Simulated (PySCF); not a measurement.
# From one method to the next for RaS, part 3 of 3

PySCF 2.14.0; each run moves one setting of the base script, with the edits that it forces. The steps go on from the part before.

### Step 8. Population analysis

Variant 6 changes step after the SCF: mp2 → analyze.

input.py

```python
from pyscf import gto, scf

mol = gto.M(
    atom='Ra 0 0 0; S 0 0 3.053',
    basis='jorge-dzp-dkh',
    charge=0,
    spin=0,
    symmetry=True,
    verbose=3,
)
mf = scf.UHF(mol)
mf = mf.sfx2c1e()
mf.kernel()
mf.analyze()
print('orbital energies (hartree):', [e[max(0, n-3):n+3].round(4) for e, n in zip(mf.mo_energy, mol.nelec)])
```

Command:

```sh
> OMP_NUM_THREADS=1 python input.py
```

Output:

```text
converged SCF energy = -25360.4209353627  <S^2> = 1.1740582e-09  2S+1 = 1
TODO: total wave-function symmetry for Coov
alpha occupancy for each irrep:     A1  E1x  E1y  E2x  E2y  E3x  E3y
                                    24   12   12    0    0    0    0
beta  occupancy for each irrep:     A1  E1x  E1y  E2x  E2y  E3x  E3y
                                    24   12   12    0    0    0    0
**** MO energy ****
alpha MO #1 (A1 #1), energy= -3845.18865452124 occ= 1
alpha MO #2 (A1 #2), energy= -712.69837633268 occ= 1
alpha MO #3 (A1 #3), energy= -605.542399326998 occ= 1
alpha MO #4 (E1x #1), energy= -605.542263642042 occ= 1
alpha MO #5 (E1y #1), energy= -605.542263642042 occ= 1
alpha MO #6 (A1 #4), energy= -180.156795111418 occ= 1
alpha MO #7 (A1 #5), energy= -149.005196055904 occ= 1
alpha MO #8 (E1x #2), energy= -149.004684933496 occ= 1
alpha MO #9 (E1y #2), energy= -149.004684933496 occ= 1
alpha MO #10 (A1 #6), energy= -118.88972182785 occ= 1
alpha MO #11 (E1x #3), energy= -118.889636815646 occ= 1
alpha MO #12 (E1y #3), energy= -118.889636815646 occ= 1
alpha MO #13 (E2x #1), energy= -118.889398713177 occ= 1
alpha MO #14 (E2y #1), energy= -118.889398713177 occ= 1
alpha MO #15 (A1 #7), energy= -92.047705840534 occ= 1
alpha MO #16 (A1 #8), energy= -45.903042554693 occ= 1
alpha MO #17 (E1x #4), energy= -35.4701516005581 occ= 1
alpha MO #18 (E1y #4), energy= -35.4701516005581 occ= 1
alpha MO #19 (A1 #9), energy= -35.4700573552873 occ= 1
alpha MO #20 (A1 #10), energy= -23.5624611393996 occ= 1
alpha MO #21 (E2x #2), energy= -23.5623045134095 occ= 1
alpha MO #22 (E2y #2), energy= -23.5623045134095 occ= 1
alpha MO #23 (E1x #5), energy= -23.5622964284472 occ= 1
alpha MO #24 (E1y #5), energy= -23.5622964284472 occ= 1
alpha MO #25 (E3x #1), energy= -11.4263106867035 occ= 1
alpha MO #26 (E3y #1), energy= -11.4263106867035 occ= 1
alpha MO #27 (E2x #3), energy= -11.426251059561 occ= 1
alpha MO #28 (E2y #3), energy= -11.426251059561 occ= 1
alpha MO #29 (E1x #6), energy= -11.4262181993905 occ= 1
alpha MO #30 (E1y #6), energy= -11.4262181993905 occ= 1
alpha MO #31 (A1 #11), energy= -11.4262080969809 occ= 1
alpha MO #32 (A1 #12), energy= -9.82862332827171 occ= 1
alpha MO #33 (A1 #13), energy= -8.80750786848196 occ= 1
alpha MO #34 (E1x #7), energy= -6.89688070461161 occ= 1
alpha MO #35 (E1y #7), energy= -6.89688070461161 occ= 1
alpha MO #36 (A1 #14), energy= -6.89317483786133 occ= 1
alpha MO #37 (A1 #15), energy= -6.4403669897267 occ= 1
alpha MO #38 (E1x #8), energy= -6.43897079677199 occ= 1
alpha MO #39 (E1y #8), energy= -6.43897079677199 occ= 1
alpha MO #40 (E2x #4), energy= -2.99576549633158 occ= 1
alpha MO #41 (E2y #4), energy= -2.99576549633158 occ= 1
alpha MO #42 (E1x #9), energy= -2.9921144191309 occ= 1
alpha MO #43 (E1y #9), energy= -2.9921144191309 occ= 1
alpha MO #44 (A1 #16), energy= -2.99091881609951 occ= 1
alpha MO #45 (A1 #17), energy= -1.53759143702846 occ= 1
alpha MO #46 (E1x #10), energy= -0.846508985297006 occ= 1
alpha MO #47 (E1y #10), energy= -0.846508985297006 occ= 1
alpha MO #48 (A1 #18), energy= -0.836510393427779 occ= 1
alpha MO #49 (A1 #19), energy= -0.683188946554007 occ= 1
alpha MO #50 (E1x #11), energy= -0.198609946233541 occ= 1
alpha MO #51 (E1y #11), energy= -0.198609946233541 occ= 1
alpha MO #52 (A1 #20), energy= -0.191093524256886 occ= 1
alpha MO #53 (A1 #21), energy= -0.00563229223997386 occ= 0
alpha MO #54 (E2x #5), energy= 0.140774524034244 occ= 0
alpha MO #55 (E2y #5), energy= 0.140774524034244 occ= 0
alpha MO #56 (E1x #12), energy= 0.168055856835625 occ= 0
alpha MO #57 (E1y #12), energy= 0.168055856835625 occ= 0
alpha MO #58 (A1 #22), energy= 0.195304113938395 occ= 0
alpha MO #59 (A1 #23), energy= 0.475782963088793 occ= 0
alpha MO #60 (E1x #13), energy= 0.57219163442264 occ= 0
alpha MO #61 (E1y #13), energy= 0.57219163442264 occ= 0
alpha MO #62 (A1 #24), energy= 0.643094044556653 occ= 0
alpha MO #63 (E1x #14), energy= 0.752492900050893 occ= 0
alpha MO #64 (E1y #14), energy= 0.752492900050893 occ= 0
alpha MO #65 (A1 #25), energy= 0.755324135215055 occ= 0
alpha MO #66 (A1 #26), energy= 0.861466954090137 occ= 0
alpha MO #67 (E2x #6), energy= 1.02063626903841 occ= 0
alpha MO #68 (E2y #6), energy= 1.02063626903841 occ= 0
alpha MO #69 (E1x #15), energy= 1.02579815888833 occ= 0
alpha MO #70 (E1y #15), energy= 1.02579815888833 occ= 0
alpha MO #71 (A1 #27), energy= 1.22725576073328 occ= 0
alpha MO #72 (E1x #16), energy= 3.33979443045021 occ= 0
alpha MO #73 (E1y #16), energy= 3.33979443045021 occ= 0
alpha MO #74 (A1 #28), energy= 3.35559891410228 occ= 0
alpha MO #75 (A1 #29), energy= 23.9619812183159 occ= 0
alpha MO #76 (A1 #30), energy= 148.58800398903 occ= 0
alpha MO #77 (A1 #31), energy= 737.574586463439 occ= 0
alpha MO #78 (A1 #32), energy= 3268.89472197342 occ= 0
beta  MO #1 (A1 #1), energy= -3845.18865451779 occ= 1
beta  MO #2 (A1 #2), energy= -712.698376328687 occ= 1
beta  MO #3 (A1 #3), energy= -605.542399337984 occ= 1
beta  MO #4 (E1x #1), energy= -605.542263640596 occ= 1
beta  MO #5 (E1y #1), energy= -605.542263640596 occ= 1
beta  MO #6 (A1 #4), energy= -180.156795108146 occ= 1
beta  MO #7 (A1 #5), energy= -149.005196076031 occ= 1
beta  MO #8 (E1x #2), energy= -149.004684928641 occ= 1
beta  MO #9 (E1y #2), energy= -149.004684928641 occ= 1
beta  MO #10 (A1 #6), energy= -118.889721828747 occ= 1
beta  MO #11 (E1x #3), energy= -118.88963682328 occ= 1
beta  MO #12 (E1y #3), energy= -118.88963682328 occ= 1
beta  MO #13 (E2x #1), energy= -118.889398708868 occ= 1
beta  MO #14 (E2y #1), energy= -118.889398708868 occ= 1
beta  MO #15 (A1 #7), energy= -92.0477057494459 occ= 1
beta  MO #16 (A1 #8), energy= -45.9030425515189 occ= 1
beta  MO #17 (E1x #4), energy= -35.470151591265 occ= 1
beta  MO #18 (E1y #4), energy= -35.470151591265 occ= 1
beta  MO #19 (A1 #9), energy= -35.4700573932414 occ= 1
beta  MO #20 (A1 #10), energy= -23.5624611392559 occ= 1
beta  MO #21 (E2x #2), energy= -23.5623045051116 occ= 1
beta  MO #22 (E2y #2), energy= -23.5623045051116 occ= 1
beta  MO #23 (E1x #5), energy= -23.5622964440603 occ= 1
beta  MO #24 (E1y #5), energy= -23.5622964440603 occ= 1
beta  MO #25 (E3x #1), energy= -11.426310678503 occ= 1
beta  MO #26 (E3y #1), energy= -11.426310678503 occ= 1
beta  MO #27 (E2x #3), energy= -11.4262510652499 occ= 1
beta  MO #28 (E2y #3), energy= -11.4262510652499 occ= 1
beta  MO #29 (E1x #6), energy= -11.4262182064994 occ= 1
beta  MO #30 (E1y #6), energy= -11.4262182064994 occ= 1
beta  MO #31 (A1 #11), energy= -11.4262081034167 occ= 1
beta  MO #32 (A1 #12), energy= -9.82862332608476 occ= 1
beta  MO #33 (A1 #13), energy= -8.80750773597982 occ= 1
beta  MO #34 (E1x #7), energy= -6.89688068604044 occ= 1
beta  MO #35 (E1y #7), energy= -6.89688068604044 occ= 1
beta  MO #36 (A1 #14), energy= -6.89317491458637 occ= 1
beta  MO #37 (A1 #15), energy= -6.44036774087591 occ= 1
beta  MO #38 (E1x #8), energy= -6.43897029863646 occ= 1
beta  MO #39 (E1y #8), energy= -6.43897029863646 occ= 1
beta  MO #40 (E2x #4), energy= -2.99576547121225 occ= 1
beta  MO #41 (E2y #4), energy= -2.99576547121225 occ= 1
beta  MO #42 (E1x #9), energy= -2.99211446701004 occ= 1
beta  MO #43 (E1y #9), energy= -2.99211446701004 occ= 1
beta  MO #44 (A1 #16), energy= -2.9909187896239 occ= 1
beta  MO #45 (A1 #17), energy= -1.537591443275 occ= 1
beta  MO #46 (E1x #10), energy= -0.846509014540116 occ= 1
beta  MO #47 (E1y #10), energy= -0.846509014540116 occ= 1
beta  MO #48 (A1 #18), energy= -0.83651060944116 occ= 1
beta  MO #49 (A1 #19), energy= -0.683189430505766 occ= 1
beta  MO #50 (E1x #11), energy= -0.198608461164599 occ= 1
beta  MO #51 (E1y #11), energy= -0.198608461164599 occ= 1
beta  MO #52 (A1 #20), energy= -0.191097978856415 occ= 1
beta  MO #53 (A1 #21), energy= -0.00563332068939193 occ= 0
beta  MO #54 (E2x #5), energy= 0.14077447645655 occ= 0
beta  MO #55 (E2y #5), energy= 0.14077447645655 occ= 0
beta  MO #56 (E1x #12), energy= 0.168055844414166 occ= 0
beta  MO #57 (E1y #12), energy= 0.168055844414166 occ= 0
beta  MO #58 (A1 #22), energy= 0.195304584569399 occ= 0
beta  MO #59 (A1 #23), energy= 0.475783384434594 occ= 0
beta  MO #60 (E1x #13), energy= 0.572192011866702 occ= 0
beta  MO #61 (E1y #13), energy= 0.572192011866702 occ= 0
beta  MO #62 (A1 #24), energy= 0.643094003023519 occ= 0
beta  MO #63 (E1x #14), energy= 0.752493509268675 occ= 0
beta  MO #64 (E1y #14), energy= 0.752493509268675 occ= 0
beta  MO #65 (A1 #25), energy= 0.755322689636018 occ= 0
beta  MO #66 (A1 #26), energy= 0.861465554207121 occ= 0
beta  MO #67 (E2x #6), energy= 1.0206374895549 occ= 0
beta  MO #68 (E2y #6), energy= 1.0206374895549 occ= 0
beta  MO #69 (E1x #15), energy= 1.02579705427102 occ= 0
beta  MO #70 (E1y #15), energy= 1.02579705427102 occ= 0
beta  MO #71 (A1 #27), energy= 1.22725499138617 occ= 0
beta  MO #72 (E1x #16), energy= 3.33979507390055 occ= 0
beta  MO #73 (E1y #16), energy= 3.33979507390055 occ= 0
beta  MO #74 (A1 #28), energy= 3.35559776449357 occ= 0
beta  MO #75 (A1 #29), energy= 23.9619813847444 occ= 0
beta  MO #76 (A1 #30), energy= 148.588004053105 occ= 0
beta  MO #77 (A1 #31), energy= 737.574586507355 occ= 0
beta  MO #78 (A1 #32), energy= 3268.89472198572 occ= 0
 ** Mulliken pop alpha/beta on meta-lowdin orthogonal AOs **
 ** Mulliken atomic charges   ( Nelec_alpha | Nelec_beta ) **
charge of  0Ra =      1.31772  (    43.34115     43.34113 )
charge of  1S =     -1.31772  (     8.65885      8.65887 )
Dipole moment(X, Y, Z, Debye):  0.00000,  0.00000, -16.39986
orbital energies (hartree): [array([-0.1986, -0.1986, -0.1911, -0.0056,  0.1408,  0.1408]), array([-0.1986, -0.1986, -0.1911, -0.0056,  0.1408,  0.1408])]
```

Run time: 2.3 s. Hardware: 1 thread of Arm Neoverse V2, shared host.

Result: E(SCF) = -25360.420935 Eh (no change), μ = 16.40 D.

### Step 9. Side by side

The summary covers parts 1 to 3.

| run | E(SCF) (hartree) | from base (eV) | gap (eV) | SCF dipole (D) | after the SCF |
| --- | --- | --- | --- | --- | --- |
| base | -25360.420935 | 0 | 5.05 | 16.40 | MP2 correlation -5.544 eV, core frozen |
| tpss (UKS) | -25366.635662 | not comparable | 0.28 | 13.23 | n/a |
| MP2 | -25360.420935 | 0.0000 | 5.05 | 16.40 | MP2 correlation -8.267 eV |
| SCF alone | -25360.420935 | 0.0000 | 5.05 | 16.40 | n/a |
| lc_wpbe (UKS) | -25367.287150 | not comparable | 4.99 | 16.44 | n/a |
| o3lyp (UKS) | -25373.561122 | not comparable | 0.64 | 13.19 | n/a |
| population analysis | -25360.420935 | 0.0000 | 5.05 | 16.40 | n/a |

Wall time on 1 thread of Arm Neoverse V2, shared host, start-up included: base 2.7 s; tpss (UKS) 11 s; MP2 3.1 s; SCF alone 2.1 s; lc_wpbe (UKS) 16 s; o3lyp (UKS) 5.1 s; population analysis 2.3 s.

The gap between the frontier levels is 0.3 eV with tpss (0 % exact exchange) and 0.6 eV with o3lyp (12 %). Total energies of different functionals can't be compared with each other; differences within one functional can. The dearest run is “lc_wpbe (UKS)”, at 16 s against 2.7 s.
